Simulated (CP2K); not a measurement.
# BBrF2 (SMILES FB(F)Br) at AM1

What is the vertical singlet–triplet gap of BBrF2 at AM1? 

Program for the calculation: CP2K 2026.2.

11 further runs of the same task are left out: 9 that didn't finish, 2 set aside as unsound or not needed.

## (1) The molecule

BBrF2: 4 atoms, total charge 0, spin state singlet. SMILES: `FB(F)Br`. The coordinates come from a PBE0-D4/def2-TZVP relaxation.

Bond lengths: F1–B2 1.309 Å, B2–F3 1.309 Å, B2–Br4 1.903 Å. Angles: F1–B2–F3 119.2°, F1–B2–Br4 120.4°, F3–B2–Br4 120.4°.

## (2) The energy at AM1

job.inp

```
&GLOBAL
  PROJECT job
  RUN_TYPE ENERGY
  PRINT_LEVEL MEDIUM
&END

&FORCE_EVAL
  METHOD QUICKSTEP
  &DFT
    ! Quickstep
    &QS
      METHOD AM1
      EPS_DEFAULT 1.0E-10
      &SE
        &COULOMB
          CUTOFF [angstrom] 50
          RC_RANGE [angstrom] 0
        &END
        &EXCHANGE
          CUTOFF [angstrom] 50
          RC_RANGE [angstrom] 0
        &END
      &END
    &END
    &POISSON
      PERIODIC NONE
      POISSON_SOLVER ANALYTIC
    &END
    &SCF
      SCF_GUESS ATOMIC
      EPS_SCF 1.0E-07
      MAX_SCF 150
      ADDED_MOS 8
      &DIAGONALIZATION
        ALGORITHM STANDARD
      &END
      &MIXING
        METHOD DIRECT_P_MIXING
        ALPHA 0.4
      &END
    &END
    ! extra output
    &PRINT
      &MOMENTS
        PERIODIC F
        REFERENCE COM
        MAX_MOMENT 1
      &END
      &MO ON
        ENERGIES T
        OCCUPATION_NUMBERS T
        NDIGITS 6
        &EACH
          QS_SCF 0
        &END
        ADD_LAST NUMERIC
      &END
      &HIRSHFELD OFF
      &END
    &END
  &END
  &SUBSYS
    ! box in angstrom
    &CELL
      ABC 10.8 10.1 8.4
      PERIODIC NONE
    &END
    &COORD
      UNIT bohr
      F     -0.4075194    -2.5822919    -0.2076242
      B     -0.2417716    -0.1196764    -0.0430291
      F     -2.2911417     1.2465200    -0.2725930
      Br     2.9404327     1.4554482     0.5232463
    &END
    &TOPOLOGY
      &CENTER_COORDINATES
      &END
    &END
  &END
&END
```

Launch:

```sh
OMP_NUM_THREADS=1 cp2k.psmp job.inp > job.out
```

Standard output:

```text
CP2K| version string:                                       CP2K version 2026.2
[...]
 GLOBAL| Method name                                                        CP2K
[...]
 GLOBAL| Run type                                                         ENERGY
[...]
 *** WARNING in qs_environment.F:2210 :: More added MOs requested than     ***
 *** available. The full set of unoccupied MOs will be used. Use           ***
 *** 'ADDED_MOS -1' to always use all available MOs and to get rid of this ***
[...]
                             - Atoms:                                          4
[...]
                             - Spherical basis functions:                     16
[...]
 Number of electrons:                                                         24
[...]
     1 P_Mix/Diag. 0.40E+00    0.0     0.55961129       -47.8223775413 -4.78E+01
[...]
    18 DIIS/Diag.  0.67E-07    0.0     0.00000005       -51.3544778892 -2.13E-13
  *** SCF run converged in    18 steps ***
  Core-core repulsion energy [eV]:                           1285.34479107046536
  Core Hamiltonian energy [eV]:                             -2330.71163615271462
  Two-electron integral energy [eV]:                         -704.11913102685344
  Electronic energy [eV]:                                   -2682.77120166614168
  Total energy [eV]:                                        -1397.42641059567632
  Atomic reference energy [eV]:                              1389.29500026290975
  Heat of formation [kcal/mol]:                              -187.51479177632055
[...]
 SE_DIPOLE| Moment [Debye]          0.26313116       0.13028160       0.04683755
 SE_DIPOLE| Derivative [a.u.]       0.00000000       0.00000000       0.00000000
 ENERGY| Total FORCE_EVAL ( QS ) energy [hartree]            -51.354477889186114
[...]
```

It took 0.4 s on 1 thread of Arm Neoverse N1, shared host; peak memory 0.21 GiB.

## (3) The triplet, same level

qs.inp

```
&GLOBAL
 PROJECT qs
 RUN_TYPE ENERGY
 PRINT_LEVEL MEDIUM
&END GLOBAL
&FORCE_EVAL
 METHOD Quickstep
 &DFT
  CHARGE 0
  MULTIPLICITY 3
  SPIN_POLARIZED T
  ! Quickstep
  &QS
   METHOD AM1
   EPS_DEFAULT 1.0E-10
   &SE
    &COULOMB
     CUTOFF [angstrom] 50
     RC_RANGE [angstrom] 0
    &END COULOMB
    &EXCHANGE
     CUTOFF [angstrom] 50
     RC_RANGE [angstrom] 0
    &END EXCHANGE
   &END SE
  &END QS
  &POISSON
   PERIODIC NONE
   POISSON_SOLVER ANALYTIC
  &END POISSON
  ! self-consistent field
  &SCF
   SCF_GUESS ATOMIC
   EPS_SCF 1.0E-07
   MAX_SCF 150
   ADDED_MOS 8
   &DIAGONALIZATION
    ALGORITHM STANDARD
   &END DIAGONALIZATION
   &MIXING
    METHOD DIRECT_P_MIXING
    ALPHA 0.4
   &END MIXING
  &END SCF
  &PRINT
   &MOMENTS
    PERIODIC F
    REFERENCE COM
    MAX_MOMENT 1
   &END MOMENTS
   &MO ON
    ENERGIES T
    OCCUPATION_NUMBERS T
    NDIGITS 6
    &EACH
     QS_SCF 0
    &END EACH
    ADD_LAST NUMERIC
   &END MO
   &HIRSHFELD OFF
   &END HIRSHFELD
  &END PRINT
 &END DFT
 ! atoms, cell and kinds
 &SUBSYS
  &CELL
   ABC [angstrom] 10.8 10.1 8.4
   PERIODIC NONE
  &END CELL
  &COORD
   UNIT bohr
   F     -0.4075194    -2.5822919    -0.2076242
   B     -0.2417716    -0.1196764    -0.0430291
   F     -2.2911417     1.2465200    -0.2725930
   Br     2.9404327     1.4554482     0.5232463
  &END COORD
  &TOPOLOGY
   &CENTER_COORDINATES
   &END CENTER_COORDINATES
  &END TOPOLOGY
 &END SUBSYS
&END FORCE_EVAL
```

Launch:

```sh
OMP_NUM_THREADS=1 cp2k.psmp qs.inp > qs.out
```

Standard output:

```text
CP2K| version string:                                       CP2K version 2026.2
[...]
 GLOBAL| Method name                                                        CP2K
[...]
 GLOBAL| Run type                                                         ENERGY
[...]
 *** WARNING in qs_environment.F:2191 :: More ADDED_MOs requested for beta ***
 *** spin than available.                                                  ***
 *** WARNING in qs_environment.F:2210 :: More added MOs requested than     ***
 *** available. The full set of unoccupied MOs will be used. Use           ***
 *** 'ADDED_MOS -1' to always use all available MOs and to get rid of this ***
[...]
                             - Atoms:                                          4
[...]
                             - Spherical basis functions:                     16
[...]
 Number of electrons:                                                         13
[...]
     1 P_Mix/Diag. 0.40E+00    0.0     0.69466739       -47.8223775413 -4.78E+01
[...]
    19 DIIS/Diag.  0.82E-07    0.0     0.00000006       -51.2469393840 -2.91E-13
  *** SCF run converged in    19 steps ***
  Core-core repulsion energy [eV]:                           1285.34479107046536
  Core Hamiltonian energy [eV]:                             -2313.25982314075100
  Two-electron integral energy [eV]:                         -733.17021396390442
  Electronic energy [eV]:                                   -2679.84493012270332
  Total energy [eV]:                                        -1394.50013905223796
  Atomic reference energy [eV]:                              1389.29500026290975
  Heat of formation [kcal/mol]:                              -120.03336153319289
[...]
 SE_DIPOLE| Moment [Debye]         -2.71170184      -1.34219425      -0.48254467
 SE_DIPOLE| Derivative [a.u.]       0.00000000       0.00000000       0.00000000
 ENERGY| Total FORCE_EVAL ( QS ) energy [hartree]            -51.246939384019889
[...]
```

It took 0.44 s on 1 thread of Arm Neoverse N1, shared host; peak memory 0.21 GiB.

## (4) What came out

At AM1:

| quantity | value |
| --- | --- |
| singlet: total energy | -51.35448 Eh |
| singlet: dipole moment | 0.30 D |
| singlet: HOMO energy | -11.75 eV |
| singlet: LUMO energy | -0.48 eV |
| singlet: HOMO–LUMO gap | 11.27 eV |
| singlet: heat of formation | -187.5 kcal/mol |
| triplet: total energy | -51.24694 Eh |
| triplet: dipole moment | 3.06 D |
| triplet: HOMO energy (highest over α and β) | -8.46 eV |
| triplet: LUMO energy (lowest over α and β) | -3.20 eV |
| triplet: heat of formation | -120.0 kcal/mol |
| vertical energy of the triplet above the singlet | 2.926 eV |

At this shape the triplet lies 2.93 eV (67 kcal/mol) above the singlet.
